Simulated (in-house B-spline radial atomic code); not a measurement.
# Mt⁹⁸⁺: binding energies from hole states

Wanted: ΔSCF binding energies of Mt⁹⁸⁺.

Method: Dirac-Hartree-Fock, average of configuration, Fermi nucleus, basis-set limit. Code: in-house B-spline radial atomic code version 1.

## Step 1: The atom as given

- element: meitnerium (Z = 109)
- charge: +98
- electrons: 11
- configuration: [Ne] 3s1
- Hamiltonian: Dirac-Coulomb
- nucleus: Fermi, rms radius 6.020 fm

The outer shells:

[Ne] 3s1
```
[Ne] core
3s [↑ ]
```

The boxes draw the filling by Hund's rule, which heavy ions in jj coupling don't follow; these runs average over all states of the configuration.

Settings of the run:

```ini
Z = 109
electrons = 11.0
configuration = [Ne] 3s1
hamiltonian = dirac
method = hf
spin_polarised = False
nucleus = fermi
rms_radius = 6.019619753085271
mass_number = 277
atomic_mass = 277.153525
speed_of_light = 137.035999084
```

From the earlier run of the reference: total energy -28172.127721 hartree. Levels, eight at most:

| orbital | occupation | energy (eV) | <r> (bohr) |
| --- | --- | --- | --- |
| 1s1/2 | 2 | -190356.1 | 0.01033 |
| 2s1/2 | 2 | -46920.5 | 0.04195 |
| 2p1/2 | 2 | -46032.5 | 0.03283 |
| 2p3/2 | 4 | -36469.9 | 0.04519 |
| 3s1/2 | 1 | -18952.7 | 0.1049 |

## Step 2: The 1s hole

Settings: those of step 1 with these lines changed.

```diff
@@ -1,4 +1,4 @@
 Z = 109
-electrons = 11.0
-configuration = [Ne] 3s1
+electrons = 10.0
+configuration = 1s1 2s2 2p6 3s1
 hamiltonian = dirac
```

From the run's result record (rounded, not every field):

```text
{
  "status": "converged",
  "scf [iteration, energy, orbital gradient]": [
    [1, -21137.5850283, 140.0],
    [2, -21178.272674, 6.26],
    [3, -21178.4511652, 2.95],
    [4, -21178.4624695, 1.83],
    [5, -21178.4605809, 0.241],
    [6, -21178.4630828, 0.616],
    [7, -21178.4630445, 0.423],
    [8, -21178.4631023, 0.0435],
    [9, -21178.4631079, 0.00944],
    [10, -21178.4631085, 0.000766],
    [11, -21178.4631085, 0.000119],
    [12, -21178.4631085, 2.96e-05],
    [13, -21178.4631085, 1.09e-05],
    [14, -21178.4631085, 8.91e-07]
  ],
  "energy [hartree]": {"total": -21178.4631085, "kinetic": 31913.9254227, "nuclear": -54036.6152517, "coulomb": 1082.07598057, "exact_exchange": -137.84926003},
  "breit [hartree]": {"gaunt": 21.69133, "retardation": -2.376743, "frequency_dependence": -0.7600999},
  "qed [hartree]": {"self_energy": 44.60186, "uehling": -15.02273, "wichmann_kroll": 0.9306522},
  "recoil [hartree]": 0.03185766,
  "total_with_corrections [hartree]": -21129.3669824,
  "orbitals [hartree, bohr; first row names the columns]": [
    ["name", "occ", "eps", "<r>"],
    ["1s1/2", 1.0, -7019.7888, 0.010934],
    ["2s1/2", 2.0, -1754.1401, 0.041619],
    ["2p1/2", 2.0, -1730.6013, 0.03237],
    ["2p3/2", 4.0, -1366.6352, 0.044758],
    ["3s1/2", 1.0, -778.42419, 0.10324]
  ],
  "sum_r [bohr^k]": {"-1": 496.1492, "1": 0.4411821, "2": 0.0294003},
  "energy_minus_base [hartree]": 6993.66461,
  "energy_minus_base_with_corrections [hartree]": 6944.85631
}
```

It took 0.43 s on 1 thread, shared host.

energy_minus_base is the energy less that of the reference run.

Radial density 4πr²n(r) and radial functions P(r) = rR(r):

| r (bohr) | 4πr²n | 1s1/2 | 3s1/2 |
| --- | --- | --- | --- |
| 0.000784 | 28.36 | 3.9227 | 0.5117 |
| 0.00108 | 39.72 | 4.6369 | 0.5894 |
| 0.00150 | 54.43 | 5.4271 | 0.6622 |
| 0.00207 | 71.33 | 6.2176 | 0.7123 |
| 0.00285 | 88.80 | 6.9459 | 0.7174 |
| 0.00394 | 103.8 | 7.5133 | 0.6415 |
| 0.00544 | 111.8 | 7.7569 | 0.4372 |
| 0.00751 | 110.2 | 7.5116 | 0.0532 |
| 0.0104 | 103.8 | 6.6418 | -0.5476 |
| 0.0143 | 107.4 | 5.2036 | -1.2980 |
| 0.0198 | 134.9 | 3.3882 | -2.0272 |
| 0.0273 | 171.7 | 1.7185 | -2.2962 |
| 0.0377 | 170.6 | 0.6214 | -1.5988 |
| 0.0521 | 111.0 | 0.2389 | 0.2440 |
| 0.0719 | 46.71 | 0.2908 | 2.4407 |
| 0.0994 | 18.78 | 0.3634 | 3.4505 |
| 0.137 | 7.039 | 0.2662 | 2.5561 |
| 0.189 | 1.017 | 0.1035 | 0.9954 |
| 0.262 | 0.02930 | 0.0176 | 0.1692 |
| 0.361 | 0.0001095 | 0.0011 | 0.0103 |

Clear maxima of the radial density (full grid of the record): 0.0064, 0.032 bohr.

## Step 3: The 2s hole

Settings: those of step 2 with these lines changed.

```diff
@@ -2,3 +2,3 @@
 electrons = 10.0
-configuration = 1s1 2s2 2p6 3s1
+configuration = 1s2 2s1 2p6 3s1
 hamiltonian = dirac
```

Result record:

```text
{
  "status": "converged",
  "scf [iteration, energy, orbital gradient]": [
    [1, -26417.8387657, 305.0],
    [2, -25839.4531057, 97.5],
    [3, -26418.829644, 16.5],
    [4, -26442.3641993, 9.63],
    [5, -26447.2594667, 3.33],
    [6, -26448.3777762, 2.39],
    [7, -26448.5627329, 0.351],
    [8, -26448.5663145, 0.158],
    [9, -26448.5664044, 0.00762],
    [10, -26448.5664065, 0.0043],
    [11, -26448.5664066, 0.00121],
    [12, -26448.5664066, 0.000393],
    [13, -26448.5664066, 0.000114],
    [14, -26448.5664066, 2.67e-05],
    [15, -26448.5664066, 4.42e-06],
    [16, -26448.5664066, 5.85e-08]
  ],
  "energy [hartree]": {"total": -26448.5664066, "kinetic": 39962.5175827, "nuclear": -67492.9416474, "coulomb": 1284.30713426, "exact_exchange": -202.44947617},
  "breit [hartree]": {"gaunt": 51.3648, "retardation": -4.030512, "frequency_dependence": -1.789002},
  "qed [hartree]": {"self_energy": 65.97311, "uehling": -22.57979, "wichmann_kroll": 1.410391},
  "recoil [hartree]": 0.03358744,
  "total_with_corrections [hartree]": -26358.183817,
  "orbitals [hartree, bohr; first row names the columns]": [
    ["name", "occ", "eps", "<r>"],
    ["1s1/2", 2.0, -7025.1593, 0.010331],
    ["2s1/2", 1.0, -1635.4992, 0.039337],
    ["2p1/2", 2.0, -1713.6387, 0.032684],
    ["2p3/2", 4.0, -1358.7466, 0.044994],
    ["3s1/2", 1.0, -818.62725, 0.10674]
  ],
  "sum_r [bohr^k]": {"-1": 619.796, "1": 0.4120803, "2": 0.02768744},
  "energy_minus_base [hartree]": 1723.56131,
  "energy_minus_base_with_corrections [hartree]": 1716.03947
}
```

It took 0.41 s on 1 thread, shared host.

## Step 4: The 2p1/2 hole

In configurations, a minus sign after the shell means j = l − 1/2 and a plus sign j = l + 1/2; the count of electrons follows.

Settings: those of step 3 with these lines changed.

```diff
@@ -2,3 +2,3 @@
 electrons = 10.0
-configuration = 1s2 2s1 2p6 3s1
+configuration = 1s2 2s2 2p-1 2p+4 3s1
 hamiltonian = dirac
```

Result record:

```text
{
  "status": "converged",
  "scf [iteration, energy, orbital gradient]": [
    [1, -26453.3658218, 12.7],
    [2, -26480.7644613, 0.37],
    [3, -26480.7758624, 0.181],
    [4, -26480.77858, 0.0883],
    [5, -26480.7794298, 0.00197],
    [6, -26480.7794303, 1.78e-06],
    [7, -26480.7794303, 1.45e-08]
  ],
  "energy [hartree]": {"total": -26480.7794303, "kinetic": 39987.4875258, "nuclear": -67512.2848465, "coulomb": 1248.96411041, "exact_exchange": -204.946220024},
  "breit [hartree]": {"gaunt": 48.33753, "retardation": -3.892007, "frequency_dependence": -1.824503},
  "qed [hartree]": {"self_energy": 69.97345, "uehling": -23.94132, "wichmann_kroll": 1.479661},
  "recoil [hartree]": 0.03880031,
  "total_with_corrections [hartree]": -26390.6078142,
  "orbitals [hartree, bohr; first row names the columns]": [
    ["name", "occ", "eps", "<r>"],
    ["1s1/2", 2.0, -7034.1521, 0.01032],
    ["2s1/2", 2.0, -1746.2817, 0.04178],
    ["2p1/2", 1.0, -1719.4575, 0.032621],
    ["2p3/2", 4.0, -1362.0911, 0.044917],
    ["3s1/2", 1.0, -708.07235, 0.10423]
  ],
  "sum_r [bohr^k]": {"-1": 620.0174, "1": 0.4207193, "2": 0.02838132},
  "energy_minus_base [hartree]": 1691.34829,
  "energy_minus_base_with_corrections [hartree]": 1683.61548
}
```

It took 0.21 s on 1 thread, shared host.

## Step 5: The 2p3/2 hole

Settings: those of step 4 with these lines changed.

```diff
@@ -2,3 +2,3 @@
 electrons = 10.0
-configuration = 1s2 2s2 2p-1 2p+4 3s1
+configuration = 1s2 2s2 2p-2 2p+3 3s1
 hamiltonian = dirac
```

Result record:

```text
{
  "status": "converged",
  "scf [iteration, energy, orbital gradient]": [
    [1, -26802.9942899, 17.1],
    [2, -26832.0086774, 0.393],
    [3, -26832.0214375, 0.192],
    [4, -26832.0244767, 0.0938],
    [5, -26832.0254263, 0.00208],
    [6, -26832.0254269, 8.54e-06],
    [7, -26832.0254269, 1.67e-08]
  ],
  "energy [hartree]": {"total": -26832.0254269, "kinetic": 41544.5632173, "nuclear": -69466.6513937, "coulomb": 1302.99311328, "exact_exchange": -212.930363761},
  "breit [hartree]": {"gaunt": 51.92269, "retardation": -3.842421, "frequency_dependence": -1.238102},
  "qed [hartree]": {"self_energy": 70.52233, "uehling": -24.40072, "wichmann_kroll": 1.514124},
  "recoil [hartree]": 0.03613983,
  "total_with_corrections [hartree]": -26737.5113868,
  "orbitals [hartree, bohr; first row names the columns]": [
    ["name", "occ", "eps", "<r>"],
    ["1s1/2", 2.0, -7021.7366, 0.010327],
    ["2s1/2", 2.0, -1742.7949, 0.041838],
    ["2p1/2", 2.0, -1713.4837, 0.032711],
    ["2p3/2", 3.0, -1359.5411, 0.044997],
    ["3s1/2", 1.0, -707.30881, 0.10434]
  ],
  "sum_r [bohr^k]": {"-1": 637.9565, "1": 0.4090857, "2": 0.02739389},
  "energy_minus_base [hartree]": 1340.10229,
  "energy_minus_base_with_corrections [hartree]": 1336.7119
}
```

It took 0.21 s on 1 thread, shared host.

## Step 6: The 3s hole

Settings: those of step 5 with these lines changed.

```diff
@@ -2,3 +2,3 @@
 electrons = 10.0
-configuration = 1s2 2s2 2p-2 2p+3 3s1
+configuration = 1s2 2s2 2p6
 hamiltonian = dirac
```

Result record:

```text
{
  "status": "converged",
  "scf [iteration, energy, orbital gradient]": [
    [1, -27446.5508652, 16.7],
    [2, -27475.6212998, 0.315],
    [3, -27475.6336626, 0.154],
    [4, -27475.6366106, 0.0753],
    [5, -27475.6375332, 0.00209],
    [6, -27475.6375337, 8.77e-06],
    [7, -27475.6375337, 1.4e-08]
  ],
  "energy [hartree]": {"total": -27475.6375337, "kinetic": 41870.6386611, "nuclear": -70524.1065514, "coulomb": 1415.91048219, "exact_exchange": -238.080125685},
  "breit [hartree]": {"gaunt": 54.63321, "retardation": -4.26861, "frequency_dependence": -1.740668},
  "qed [hartree]": {"self_energy": 69.69663, "uehling": -23.87797, "wichmann_kroll": 1.48533},
  "recoil [hartree]": 0.03569567,
  "total_with_corrections [hartree]": -27379.6739149,
  "orbitals [hartree, bohr; first row names the columns]": [
    ["name", "occ", "eps", "<r>"],
    ["1s1/2", 2.0, -7008.7393, 0.010329],
    ["2s1/2", 2.0, -1734.9051, 0.041929],
    ["2p1/2", 2.0, -1703.2025, 0.0328],
    ["2p3/2", 4.0, -1351.0284, 0.045141]
  ],
  "sum_r [bohr^k]": {"-1": 647.6423, "1": 0.3506801, "2": 0.01734945},
  "energy_minus_base [hartree]": 696.490187,
  "energy_minus_base_with_corrections [hartree]": 694.549377
}
```

Wall time 0.16 s (1 thread, shared host).

## Step 7: Binding energies

| hole | ΔSCF (eV) | with Breit, QED, recoil (eV) | −ε of the parent (eV) | −ε less ΔSCF (eV) |
| --- | --- | --- | --- | --- |
| 1s | 190307.3 | 188979.2 | 190356.1 | 48.78 |
| 2s | 46900.5 | 46695.8 | 46920.5 | 19.99 |
| 2p1/2 | 46023.9 | 45813.5 | 46032.5 | 8.59 |
| 2p3/2 | 36466.0 | 36373.8 | 36469.9 | 3.82 |
| 3s | 18952.5 | 18899.7 | 18952.7 | 0.23 |

**Reading.** Koopmans' values overshoot, as they freeze the orbitals; relaxation lowers the cost by 48.8 eV for 1s and 0.23 eV for 3s. The spin-orbit splitting of the 2p hole is 9439.73 eV with those corrections. Two partly filled shells share a symmetry and can mix in the average, which may lower the energy, in these hole states: 1s; 2s. Values are for the free ion, measured from the vacuum level.
